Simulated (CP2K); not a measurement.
# IPEA1-xTB run of C4H7NSi (SMILES CC1[SiH2]C1C#N)

What is the vertical ionisation energy of C4H7NSi at IPEA1-xTB? 

Program for the calculation: CP2K 2026.2.

1 further run of the same task is left out (set aside as unsound or not needed).

### 1 The structure to begin with

The species is C4H7NSi (13 atoms), meant as a singlet with charge 0. SMILES: `CC1[SiH2]C1C#N`. Geometry: a rough force-field guess.

Bond lengths: C1–C2 1.469 Å, C2–Si3 1.854 Å, C2–C4 1.528 Å, Si3–C4 1.788 Å, C4–C5 1.382 Å, C5–N6 1.176 Å, C1–H7 1.141 Å, C1–H8 1.079 Å, C1–H9 1.083 Å, C2–H10 1.107 Å, Si3–H11 1.472 Å, Si3–H12 1.542 Å, C4–H13 1.165 Å. Some angles: C1–C2–Si3 116.5°, C1–C2–C4 124.1°, Si3–C2–C4 63.0°, C2–Si3–C4 49.6°, C2–C4–Si3 67.5°, C2–C4–C5 122.6°, Si3–C4–C5 118.5°, C4–C5–N6 178.0°, C1–C2–H10 111.9°, Si3–C2–H10 114.5°.

### 2 Energy and gradient at IPEA1-xTB

Contents of molecule.xyz:

```xyz
13

C     -1.392400    -0.670000     0.735700
C     -0.175100     0.119300     0.503400
Si     1.250800    -0.770900    -0.279000
C      0.279300     0.608100    -0.870600
C      0.907600     1.824600    -1.058500
N      1.476200     2.844400    -1.200300
H     -2.231800     0.084000     0.904200
H     -1.685400    -1.233000    -0.137200
H     -1.357900    -1.250800     1.649500
H      0.093800     0.731600     1.385300
H      0.865700    -2.170400    -0.523700
H      2.478700    -0.497400     0.612800
H     -0.489000     0.345700    -1.706800
```

Contents of job.inp:

```
&global
  project_name job
  run_type ENERGY_FORCE
  print_level MEDIUM
&end global

&force_eval
  method QUICKSTEP
  &dft
    &qs
      method XTB
      eps_default 1.0E-10
      &xtb
        gfn_type TBLITE
        &tblite
          method IPEA1
        &end tblite
        check_atomic_charges F
      &end xtb
    &end qs
    &poisson
      periodic NONE
      poisson_solver ANALYTIC
    &end poisson
    &scf
      scf_guess ATOMIC
      eps_scf 1.0E-07
      max_scf 150
      added_mos 2
      &diagonalization
        algorithm STANDARD
      &end diagonalization
      &mixing
        method DIRECT_P_MIXING
        alpha 0.4
      &end mixing
      &smear ON
        method FERMI_DIRAC
        electronic_temperature [K] 300
      &end smear
    &end scf
    &print
      &moments
        periodic F
        reference COM
        max_moment 1
      &end moments
      &mo ON
        energies T
        occupation_numbers T
        ndigits 6
        &each
          qs_scf 0
        &end each
        add_last NUMERIC
      &end mo
      &hirshfeld OFF
      &end hirshfeld
    &end print
  &end dft
  &subsys
    &cell
      abc 20.7 21 19.4
      periodic NONE
    &end cell
    &topology
      coord_file_name molecule.xyz
      coord_file_format XYZ
      &center_coordinates
      &end center_coordinates
    &end topology
  &end subsys
  &print
    &forces ON
    &end forces
  &end print
&end force_eval
```

Run with:

```console
$ OMP_NUM_THREADS=1 cp2k.psmp -i job.inp > job.out 2>&1
```

The log of the run:

```text
CP2K| version string:                                       CP2K version 2026.2
[...]
 GLOBAL| Method name                                                        CP2K
[...]
 GLOBAL| Run type                                                   ENERGY_FORCE
[...]
                             - Atoms:                                         13
[...]
                             - Spherical basis functions:                     48
[...]
 Number of electrons:                                                         32
[...]
  *** SCF run converged in    23 steps ***
[...]
  Fermi energy:                                                -0.30185249782877
[...]
 TB_DIPOLE| Moment [Debye]         -1.52720146      -3.35556128       0.71980499
 TB_DIPOLE| Derivative [a.u.]       0.00000000       0.00000000       0.00000000
[...]
 ENERGY| Total FORCE_EVAL ( QS ) energy [hartree]            -19.142090905040160
 FORCES| Atomic forces [hartree/bohr]
 FORCES|   Atom     x               y               z               |f|
 FORCES|      1 -7.18897969E-02  4.53711664E-02  3.53713680E-03   8.50834706E-02
 FORCES|      2  5.01768613E-02 -6.39272212E-03  5.26392462E-02   7.30032502E-02
 FORCES|      3  6.68034662E-02 -6.30756620E-02  4.81942312E-02   1.03749343E-01
 FORCES|      4 -6.90793866E-02  3.75805065E-03 -7.67974595E-02   1.03363119E-01
 FORCES|      5  4.22510273E-02  9.79836508E-02 -9.19670150E-03   1.07100534E-01
 FORCES|      6 -3.71001406E-02 -6.90780616E-02  8.96816336E-03   7.89216509E-02
 FORCES|      7  1.14111963E-02 -2.32995035E-02 -3.84087006E-03   2.62266000E-02
 FORCES|      8 -1.15174724E-03 -1.33922196E-02 -3.07264799E-03   1.37883731E-02
 FORCES|      9  4.94485393E-03 -8.59690511E-03 -1.66228725E-03   1.00559215E-02
 FORCES|     10 -1.06013418E-02  8.72696604E-03 -1.59768289E-02   2.10667379E-02
 FORCES|     11  1.27090199E-02  2.00398652E-02 -1.82167914E-03   2.37998718E-02
 FORCES|     12 -2.72560257E-02 -1.04480949E-02 -3.29697653E-02   4.40347482E-02
 FORCES|     13  2.87820139E-02  1.84034697E-02  3.19994621E-02   4.68087342E-02
[...]
```

Wall time 1.4 s (1 thread of Intel Xeon Platinum 8259CL at 2.50GHz (Skylake/Cascade Lake), shared host); peak memory 0.19 GiB.

### 3 The doublet cation at the same level

molecule.xyz is that of step 2.

Contents of gas.inp:

```
&GLOBAL
 PROJECT gas
 RUN_TYPE ENERGY_FORCE
 PRINT_LEVEL MEDIUM
&END GLOBAL
&FORCE_EVAL
 METHOD QS
 &DFT
  CHARGE 1
  MULTIPLICITY 2
  SPIN_POLARIZED T
  ! Quickstep
  &QS
   METHOD XTB
   EPS_DEFAULT 1.0E-10
   &XTB
    GFN_TYPE TBLITE
    &TBLITE
     METHOD IPEA1
    &END TBLITE
    CHECK_ATOMIC_CHARGES F
   &END XTB
  &END QS
  ! cluster boundary conditions
  &POISSON
   PERIODIC NONE
   POISSON_SOLVER ANALYTIC
  &END POISSON
  ! self-consistent field
  &SCF
   SCF_GUESS ATOMIC
   EPS_SCF 1.0E-07
   MAX_SCF 150
   ADDED_MOS 2
   &DIAGONALIZATION
    ALGORITHM STANDARD
   &END DIAGONALIZATION
   &MIXING
    METHOD DIRECT_P_MIXING
    ALPHA 0.4
   &END MIXING
   &SMEAR ON
    METHOD FERMI_DIRAC
    ELECTRONIC_TEMPERATURE [K] 300
   &END SMEAR
  &END SCF
  &PRINT
   &MOMENTS
    PERIODIC F
    REFERENCE COM
    MAX_MOMENT 1
   &END MOMENTS
   &MO ON
    ENERGIES T
    OCCUPATION_NUMBERS T
    NDIGITS 6
    &EACH
     QS_SCF 0
    &END EACH
    ADD_LAST NUMERIC
   &END MO
   &HIRSHFELD OFF
   &END HIRSHFELD
  &END PRINT
 &END DFT
 &SUBSYS
  &CELL
   ABC [angstrom] 20.7 21 19.4
   PERIODIC NONE
  &END CELL
  &TOPOLOGY
   COORD_FILE_NAME molecule.xyz
   COORD_FILE_FORMAT XYZ
   &CENTER_COORDINATES
   &END CENTER_COORDINATES
  &END TOPOLOGY
 &END SUBSYS
 ! extra output
 &PRINT
  &FORCES ON
  &END FORCES
 &END PRINT
&END FORCE_EVAL
```

Run with:

```console
$ OMP_NUM_THREADS=1 cp2k.psmp gas.inp > gas.out
```

The log of the run:

```text
CP2K| version string:                                       CP2K version 2026.2
[...]
 GLOBAL| Method name                                                        CP2K
[...]
 GLOBAL| Run type                                                   ENERGY_FORCE
[...]
                             - Atoms:                                         13
[...]
                             - Spherical basis functions:                     48
[...]
 Number of electrons:                                                         16
[...]
  *** SCF run converged in    27 steps ***
[...]
  Fermi energy:                                                -0.55168930397252
[...]
 TB_DIPOLE| Moment [Debye]         -2.18956516      -5.55666255       1.97551208
 TB_DIPOLE| Derivative [a.u.]       0.00000000       0.00000000       0.00000000
[...]
 ENERGY| Total FORCE_EVAL ( QS ) energy [hartree]            -18.676479681049592
 FORCES| Atomic forces [hartree/bohr]
 FORCES|   Atom     x               y               z               |f|
 FORCES|      1 -4.46021237E-02  2.90044076E-02 -3.11723641E-04   5.32043445E-02
 FORCES|      2 -7.77018117E-03  4.24860202E-02  3.17147472E-02   5.35841658E-02
 FORCES|      3  9.01458324E-02 -8.00663199E-02  3.42996595E-02   1.25352915E-01
 FORCES|      4 -8.53415086E-02 -4.78024279E-05 -4.78261044E-02   9.78289919E-02
 FORCES|      5  5.58861184E-02  1.02482250E-01 -6.42136318E-03   1.16906388E-01
 FORCES|      6 -4.29631053E-02 -7.61166213E-02  9.34797528E-03   8.79030892E-02
 FORCES|      7  1.91068896E-02 -1.84443466E-02 -3.97690635E-03   2.68529875E-02
 FORCES|      8 -2.84737450E-03 -1.17090778E-02 -3.55013077E-03   1.25623833E-02
 FORCES|      9  2.92146618E-03 -6.75563185E-03  1.86320831E-04   7.36262465E-03
 FORCES|     10  3.27525648E-04 -1.51776232E-04 -1.35656279E-02   1.35704300E-02
 FORCES|     11  1.12041957E-02  1.71017572E-02 -1.65934674E-03   2.05123751E-02
 FORCES|     12 -2.58469419E-02 -9.62894234E-03 -2.97166709E-02   4.05445615E-02
 FORCES|     13  2.97792072E-02  1.18460838E-02  3.14791711E-02   4.49229240E-02
[...]
```

Wall time 1.5 s (1 thread of Intel Xeon Platinum 8259CL at 2.50GHz (Skylake/Cascade Lake), shared host); peak memory 0.19 GiB.

### 4 Summary of results

At IPEA1-xTB:

| quantity | value |
| --- | --- |
| singlet C4H7NSi: total energy | -19.14209 Eh |
| singlet C4H7NSi: dipole moment (from atomic charges alone) | 3.76 D |
| singlet C4H7NSi: HOMO energy | -10.52 eV |
| singlet C4H7NSi: LUMO energy | -7.34 eV |
| singlet C4H7NSi: HOMO–LUMO gap | 3.18 eV |
| singlet C4H7NSi: largest force on an atom | 5.507 eV/Å |
| doublet cation: total energy | -18.67648 Eh |
| doublet cation: HOMO energy (highest over α and β) | -15.16 eV |
| doublet cation: LUMO energy (lowest over α and β) | -14.86 eV |
| doublet cation: largest force on an atom | 6.446 eV/Å |
| vertical ionisation energy (to the doublet cation) | 12.670 eV |

**Reading.** The vertical ionisation energy comes to 12.67 eV (1222 kJ/mol). The largest force (singlet C4H7NSi) is 5.51 eV/Å: the shape isn't a stationary point for this species at this level. No empirical shift is applied, and without it xTB methods put this difference several eV too high. 
